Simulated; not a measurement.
# SnHBrOF2 (SMILES [OH][Sn]([F])([F])[Br]) at MP2/def2-SVP (core potential)

Aim: the vertical singlet–triplet gap of SnHBrOF2 at MP2/def2-SVP (core potential), from 2 runs. 

The results are computed with an electronic-structure code.

84 further runs of the same task are left out: 2 that didn't finish, 82 set aside as unsound or not needed. Runs told in other sessions of the task aren't counted.

## Step 1: The structure to begin with

SnHBrOF2 has 6 atoms, charge 0, and is taken as a singlet. As SMILES, `[OH][Sn]([F])([F])[Br]`. The shape is that of a PBE0-D4/def2-TZVP optimisation. This is one conformer, not always the lowest.

Bond lengths: O1–Sn2 1.925 Å, Sn2–F3 1.886 Å, Sn2–F4 1.895 Å, Sn2–Br5 2.424 Å, O1–H6 0.962 Å. Angles: O1–Sn2–F3 105.7°, O1–Sn2–F4 109.6°, O1–Sn2–Br5 115.8°, F3–Sn2–F4 105.9°, F3–Sn2–Br5 110.7°, F4–Sn2–Br5 108.6°, Sn2–O1–H6 113.6°.

## Step 2: The energy at MP2/def2-SVP (core potential)

File input.yaml:

```yaml
crystal:
  periodic: [false, false, false]
  atoms:
    - symbol: O
      position_ang: [-0.508100, 0.063600, 1.499700]
    - symbol: Sn
      position_ang: [-0.078900, -0.013200, -0.374900]
    - symbol: F
      position_ang: [-1.653500, 0.495100, -1.280000]
    - symbol: F
      position_ang: [0.253500, -1.809000, -0.879000]
    - symbol: Br
      position_ang: [1.795600, 1.350200, -1.085700]
    - symbol: H
      position_ang: [0.233500, -0.150700, 2.073700]
basis:
  gaussian:
    orbitals: def2-SVP
magnetization:
  spin_polarized: false
  initial_magnetization: 0
correlation:
  method: mp2
  frozen_orbitals: {Br: 9, F: 1, H: 0, O: 1, Sn: 4}
accuracy: high
```

Launch:

```bash
dft run input.yaml --threads 1 --pin off --max-ram 2610MiB --events-out events.jsonl --progress --plain --runs-dir runs
```

What it wrote:

```text
Warning: RAYON_NUM_THREADS=1 ignored (pool sized by the plan → 1); use --threads N
Functional definition: HF
  name "HF"
  exchange = exact_x
  correlation = 0
2159 factors; integrals over basis functions are off by at most 1.1e-8 eV
mean field evaluation 1: about -83252.7512 eV, gradient 4.9e1 eV
mean field evaluation 2: about -83252.8847 eV, gradient 4.9e1 eV
mean field evaluation 4: about -83257.3187 eV, gradient 2.1e0 eV
mean field evaluation 8: about -83257.3538 eV, gradient 3.0e-1 eV
mean field evaluation 16: about -83257.3541 eV, gradient 1.9e-8 eV
mean field -83257.35405200 eV, -3059.6513275496 hartree, gradient 2.2e-8 eV, S^2 0.000000; 0 other end points of the search recorded, 0 dependent functions left out
16 core orbitals not correlated: weight in the atoms' cores, before any rotation towards them, 1.000 or more for the frozen orbitals, at most 0.000 for the correlated occupied ones
reference -83257.35405200 eV, -3059.6513275496 hartree; 26, 26 occupied and 63, 63 virtual orbitals, 2159 factors
second order -24.48956126 eV of doubles, -0.00000000 eV of singles
Total energy: -83281.84361326 eV, -3060.5513023261 hartree
```

Run time: 7.8 s. Hardware: 1 thread of Arm Neoverse V2, shared host; peak memory 0.37 GiB.

## Step 3: The triplet at the same level

File input.yaml:

```yaml
crystal:
  periodic: [false, false, false]
  atoms:
    - {symbol: O, position_ang: [-0.508100, 0.063600, 1.499700]}
    - {symbol: Sn, position_ang: [-0.078900, -0.013200, -0.374900]}
    - {symbol: F, position_ang: [-1.653500, 0.495100, -1.280000]}
    - {symbol: F, position_ang: [0.253500, -1.809000, -0.879000]}
    - {symbol: Br, position_ang: [1.795600, 1.350200, -1.085700]}
    - {symbol: H, position_ang: [0.233500, -0.150700, 2.073700]}
basis:
  gaussian: {orbitals: def2-SVP}
magnetization: {spin_polarized: true, initial_magnetization: 2}
correlation: {method: mp2, frozen_orbitals: {Br: 9, F: 1, H: 0, O: 1, Sn: 4}}
accuracy: high
```

Launch:

```bash
dft run input.yaml --threads 1 --pin off --max-ram 2610MiB --events-out events.jsonl --progress --plain --runs-dir runs
```

What it wrote:

```text
Warning: RAYON_NUM_THREADS=1 ignored (pool sized by the plan → 1); use --threads N
[... 4 set-up lines as earlier in the session ...]
2159 factors; integrals over basis functions are off by at most 1.1e-8 eV
mean field evaluation 1: about -83245.0047 eV, gradient 3.9e1 eV
mean field evaluation 2: about -83245.1741 eV, gradient 3.9e1 eV
mean field evaluation 4: about -83251.7469 eV, gradient 3.2e0 eV
mean field evaluation 8: about -83251.9482 eV, gradient 8.2e-1 eV
mean field evaluation 16: about -83251.9726 eV, gradient 1.4e-1 eV
mean field evaluation 32: about -83243.3457 eV, gradient 2.8e1 eV
mean field evaluation 64: about -83249.0320 eV, gradient 6.6e0 eV
mean field evaluation 96: about -83252.1886 eV, gradient 1.1e-1 eV
mean field evaluation 128: about -83251.9724 eV, gradient 2.4e-2 eV
mean field evaluation 160: about -83251.9688 eV, gradient 7.2e-1 eV
mean field evaluation 192: about -83245.0053 eV, gradient 3.9e1 eV
mean field evaluation 224: about -83251.9727 eV, gradient 1.8e-8 eV
mean field -83252.18886637 eV, -3059.4615104786 hartree, gradient 2.1e-8 eV, S^2 2.016927; 17 other end points of the search recorded, 0 dependent functions left out
16 core orbitals not correlated: weight in the atoms' cores, before any rotation towards them, 1.000 or more for the frozen orbitals, at most 0.000 for the correlated occupied ones
reference -83252.18886637 eV, -3059.4615104786 hartree; 27, 25 occupied and 62, 64 virtual orbitals, 2159 factors
second order -23.32940048 eV of doubles, -0.00000000 eV of singles
Total energy: -83275.51826684 eV, -3060.3188501329 hartree
```

It took 80 s on 1 thread of Arm Neoverse V2, shared host; peak memory 0.74 GiB.

## Step 4: Summary of results

Level: MP2/def2-SVP (core potential), 16 core orbitals frozen.

| quantity | value |
| --- | --- |
| singlet: total energy | -3060.55130 Eh |
| singlet: correlation energy (16 core orbitals frozen) | -900.0 mEh |
| triplet: total energy | -3060.31885 Eh |
| triplet: correlation energy (16 core orbitals frozen) | -857.3 mEh |
| triplet: ⟨S²⟩ of the reference determinant | 2.017 |
| vertical energy of the triplet above the singlet | 6.325 eV |

In words: At this shape the triplet lies 6.33 eV (610 kJ/mol) above the singlet.
